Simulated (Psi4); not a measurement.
# InHBr (SMILES [Br][InH]) at UCAM-B3LYP/def2-SVPD (core potential), part 2 of 2

Psi4 1.11. The steps go on from the part before.

## (3) The singlet cation, same level

File job.json:

```json
{
  "schema_name": "qcschema_input",
  "schema_version": 1,
  "molecule": {
    "schema_name": "qcschema_molecule",
    "schema_version": 2,
    "symbols": ["Br", "In", "H"],
    "geometry": [3.31155606, -0.58449229, 1.73287886, -0.80237771, -1.1674728, -0.55803612, -2.52977636, 1.62932186, -1.19997609],
    "molecular_charge": 1,
    "molecular_multiplicity": 1,
    "fix_symmetry": "c1",
    "fix_com": true,
    "fix_orientation": true
  },
  "driver": "energy",
  "model": {
    "method": "cam-b3lyp",
    "basis": "def2-SVPD"
  },
  "keywords": {
    "reference": "rks",
    "puream": true,
    "e_convergence": 1e-09,
    "d_convergence": 1e-08,
    "scf_type": "pk",
    "dft_radial_points": 99,
    "dft_spherical_points": 590
  }
}
```

Command:

```console
$ psi4 --qcschema job.json -n 1 --memory 1600MB
```

stdout:

```text
Psi4 1.11 release

   => Loading Basis Set <=

    Name: DEF2-SVPD
    Role: ORBITAL
    Keyword: BASIS

    !!!  WARNING: ECP capability is in beta. Please check occupations closely.  !!!

         ---------------------------------------------------------
                                   SCF
                              RKS Reference
                        1 Threads,   1525 MiB Core
         ---------------------------------------------------------

  ==> Geometry <==

    Molecular point group: c1
    Full point group: C1

    Geometry (in Bohr), charge = 1, multiplicity = 1:

       Center              X                  Y                   Z               Mass
    ------------   -----------------  -----------------  -----------------  -----------------
         BR           3.311556060000    -0.584492290000     1.732878860000    78.918337600000
         IN          -0.802377710000    -1.167472800000    -0.558036120000   114.903878776000
         H           -2.529776360000     1.629321860000    -1.199976090000     1.007825032230

  Running in c1 symmetry.

  Rotational constants: A =      0.32413  B =      0.04932  C =      0.04281 [cm^-1]
  Rotational constants: A =   9717.25047  B =   1478.55104  C =   1283.28917 [MHz]
  Nuclear repulsion =  166.249835949607160

  Charge       = 1
  Multiplicity = 1
  Electrons    = 56
  Nalpha       = 28
  Nbeta        = 28

  ==> Algorithm <==

  SCF Algorithm Type is PK.
  DIIS enabled.
  MOM disabled.
  Fractional occupation disabled.
  Guess Type is SAD.
  Energy threshold   = 1.00e-09
  Density threshold  = 1.00e-08
  Integral threshold = 1.00e-12

  ==> Primary Basis <==

  Basis Set: DEF2-SVPD
    Blend: DEF2-SVPD
    Number of shells: 31
    Number of basis functions: 81
    Number of Cartesian functions: 88
    Spherical Harmonics?: true
    Max angular momentum: 2

  Core potential: DEF2-SVPD
    Number of shells: 4
    Number of ECP primitives: 18
    Number of ECP core electrons: 28
    Max angular momentum: 3

  ==> DFT Potential <==

   => LibXC <=

    Version 7.1.2

   => Composite Functional: CAM-B3LYP <=

    CAM-B3LYP Hyb-GGA Exchange-Correlation Functional

    Deriv               =              1
    GGA                 =           TRUE
    Meta                =          FALSE

    Exchange Hybrid     =           TRUE
    MP2 Hybrid          =          FALSE

   => Exchange Functionals <=

    0.3500         Becke 88 [omega = 0.3300]
    0.4600   Short-range recipe for B88 functional - erf [omega = 0.3300]

   => Exact (HF) Exchange <=

    0.4600            HF,LR [omega = 0.3300]
    0.1900               HF

   => Correlation Functionals <=

    0.1900   Vosko, Wilk & Nusair (VWN5)
    0.8100   Lee, Yang & Parr

   => LibXC Density Thresholds  <==

    XC_HYB_GGA_XC_CAM_B3LYP:  1.00E-14

   => Molecular Quadrature <=

    Radial Scheme          =       TREUTLER
    Pruning Scheme         =           NONE
    Nuclear Scheme         =       TREUTLER

    Blocking Scheme        =         OCTREE
    BS radius alpha        =              1
    Pruning alpha          =              1
    Radial Points          =             99
    Spherical Points       =            590
    Total Points           =         168433
    Total Blocks           =           1360
    Max Points             =            256
    Max Functions          =             81
    Weights Tolerance      =       1.00E-15

  ==> Integral Setup <==

  Using in-core PK algorithm.
   Calculation information:
      Number of atoms:                   3
      Number of AO shells:              31
      Number of primitives:             64
      Number of atomic orbitals:        88
      Number of basis functions:        81

      Integral cutoff                 1.00e-12
      Number of threads:                 1

  Performing in-core PK
  Using 16548543 doubles for integral storage.
  We computed 117945 shell quartets total.
  Whereas there are 123256 unique shell quartets.

  Computing range-separated integrals for PK
  We computed 117945 wK shell quartets total.
  Whereas there are 123256 wK unique shell quartets.

  ==> DiskJK: Disk-Based J/K Matrices <==

    J tasked:                  Yes
    K tasked:                  Yes
    wK tasked:                 Yes
    Omega:               3.300E-01
    Memory [MiB]:              834
    Schwarz Cutoff:          1E-12

  Cached 100.0% of DFT collocation blocks in 0.303 [GiB].

  Minimum eigenvalue in the overlap matrix is 2.9471319574E-03.
  Reciprocal condition number of the overlap matrix is 5.9738684644E-04.
    Using symmetric orthogonalization.

  ==> Pre-Iterations <==

  SCF Guess: Superposition of Atomic Densities via on-the-fly atomic UHF (no occupation information).

   -------------------------
    Irrep   Nso     Nmo
   -------------------------
     A         81      81
   -------------------------
    Total      81      81
   -------------------------

  ==> Iterations <==

                        Total Energy        Delta E     RMS |[F,P]|

   @RKS iter SAD: -2762.31435295290021   -2.76231e+03   0.00000e+00
   @RKS iter   1: -2764.05878597616675   -1.74443e+00   1.66204e-02 DIIS/ADIIS
   @RKS iter   2: -2763.90568000404846    1.53106e-01   1.66867e-02 DIIS/ADIIS
   @RKS iter   3: -2764.35625175184441   -4.50572e-01   2.28834e-03 DIIS/ADIIS
   @RKS iter   4: -2764.38332516354740   -2.70734e-02   4.54752e-04 DIIS/ADIIS
   @RKS iter   5: -2764.38413401064008   -8.08847e-04   9.95916e-05 DIIS
   @RKS iter   6: -2764.38420872388224   -7.47132e-05   2.47680e-05 DIIS
   @RKS iter   7: -2764.38422509652082   -1.63726e-05   9.27272e-06 DIIS
   @RKS iter   8: -2764.38422771190108   -2.61538e-06   3.32897e-06 DIIS
   @RKS iter   9: -2764.38422808526093   -3.73360e-07   1.19609e-06 DIIS
   @RKS iter  10: -2764.38422812625049   -4.09896e-08   3.53872e-07 DIIS
   @RKS iter  11: -2764.38422813013494   -3.88445e-09   8.73644e-08 DIIS
   @RKS iter  12: -2764.38422813030274   -1.67802e-10   2.89686e-08 DIIS
   @RKS iter  13: -2764.38422813030638   -3.63798e-12   2.71262e-09 DIIS
  Energy and wave function converged.

  ==> Post-Iterations <==

   Electrons on quadrature grid:
      Ntotal   =   56.0000010292 ; deviation = 1.029e-06

    Orbital Energies [Eh]
    ---------------------

    Doubly Occupied:

       1A   -483.066506     2A    -62.740414     3A    -56.574656
       4A    -56.571278     5A    -56.571273     6A     -8.967843
       7A     -6.801969     8A     -6.790439     9A     -6.790341
      10A     -5.043334    11A     -3.449473    12A     -3.448501
      13A     -3.440884    14A     -2.917991    15A     -2.914935
      16A     -2.914811    17A     -2.905786    18A     -2.905785
      19A     -1.133286    20A     -1.129793    21A     -1.129114
      22A     -1.124808    23A     -1.123103    24A     -1.033224
      25A     -0.714568    26A     -0.594997    27A     -0.555197
      28A     -0.553766

    Virtual:

      29A     -0.351143    30A     -0.250690    31A     -0.176930
      32A     -0.128080    33A     -0.107840    34A     -0.074353
      35A     -0.062436    36A     -0.053669    37A     -0.051075
      38A     -0.043864    39A     -0.033703    40A     -0.027362
      41A     -0.012602    42A      0.003445    43A      0.032647
      44A      0.050765    45A      0.059575    46A      0.063389
      47A      0.079410    48A      0.095375    49A      0.108309
      50A      0.123079    51A      0.131813    52A      0.155952
      53A      0.222771    54A      0.245655    55A      0.278125
      56A      0.312929    57A      0.313722    58A      0.377811
      59A      0.411913    60A      0.516455    61A      0.597012
      62A      0.604802    63A      0.609193    64A      0.634999
      65A      0.640501    66A      0.640719    67A      0.661789
      68A      0.723432    69A      0.925207    70A      1.492826
      71A      1.513878    72A      1.669514    73A      3.418753
      74A      3.420282    75A      3.440228    76A      3.441676
      77A      3.507461    78A     15.720703    79A     16.221094
      80A     17.106966    81A     60.600210

    Final Occupation by Irrep:
              A
    DOCC [    28 ]
    NA   [    28 ]
    NB   [    28 ]

  @RKS Final Energy: -2764.38422813030638

   => Energetics <=

    Nuclear Repulsion Energy =            166.2498359496071600
    One-Electron Energy =               -4236.0759966023124434
    Two-Electron Energy =                1389.0754253282177615
    DFT Exchange-Correlation Energy =     -83.6334928058188041
    Empirical Dispersion Energy =           0.0000000000000000
    VV10 Nonlocal Energy =                  0.0000000000000000
    Total Energy =                      -2764.3842281303059281

Computation Completed

Properties will be evaluated at   0.000000,   0.000000,   0.000000 [a0]

Properties computed using the SCF density matrix

 Multipole Moments:

 ------------------------------------------------------------------------------------
     Multipole            Electronic (a.u.)      Nuclear  (a.u.)        Total (a.u.)
 ------------------------------------------------------------------------------------

 L = 1.  Multiply by 2.5417464519 to convert [e a0] to [Debye]
 Dipole X            :        -97.4576634           96.5247538           -0.9329096
 Dipole Y            :         41.9569077          -43.3448371           -1.3879294
 Dipole Z            :        -48.3839978           47.7320255           -0.6519723
 Magnitude           :                                                    1.7949196

 ------------------------------------------------------------------------------------

	total time  =          9 seconds =       0.15 minutes

    Psi4 run time: 0:00:08.76
```

The result, in JSON:

```text
{
 "driver": "energy",
 "model": {
  "method": "cam-b3lyp",
  "basis": "def2-SVPD"
 },
 "success": true,
 "return_result": -2764.3842281303064,
 "properties": {
  "calcinfo_nbasis": 81,
  "calcinfo_nmo": 81,
  "calcinfo_nalpha": 28,
  "calcinfo_nbeta": 28,
  "calcinfo_natom": 3,
  "nuclear_repulsion_energy": 166.24983594960716,
  "return_energy": -2764.3842281303064,
  "scf_one_electron_energy": -4236.075996602312,
  "scf_two_electron_energy": 1389.0754253282178,
  "scf_xc_energy": -83.6334928058188,
  "scf_dipole_moment": [-0.9329095816254096, -1.3879294190072642, -0.6519723191871591],
  "scf_total_energy": -2764.3842281303064,
  "scf_iterations": 13
 }
}
```

Wall time 10 s (1 thread of AMD EPYC 7R43 (Zen 3), shared host); peak memory 0.65 GiB.

## (4) Results

The summary covers parts 1 to 2.

At UCAM-B3LYP/def2-SVPD (core potential):

| quantity | value |
| --- | --- |
| doublet InHBr: total energy | -2764.69716 Eh |
| doublet InHBr: dipole moment | 2.88 D |
| doublet InHBr: HOMO energy (highest over α and β) | -7.46 eV |
| doublet InHBr: LUMO energy (lowest over α and β) | -2.68 eV |
| doublet InHBr: ⟨S²⟩ | 0.758 |
| singlet cation: total energy | -2764.38423 Eh |
| singlet cation: HOMO energy | -15.07 eV |
| singlet cation: LUMO energy | -9.56 eV |
| singlet cation: HOMO–LUMO gap | 5.51 eV |
| vertical ionisation energy (to the singlet cation) | 8.515 eV |

**Reading.** Removing an electron at fixed nuclei costs 8.52 eV (196 kcal/mol). Only the singlet of the ionised species was computed; a triplet could lie lower.
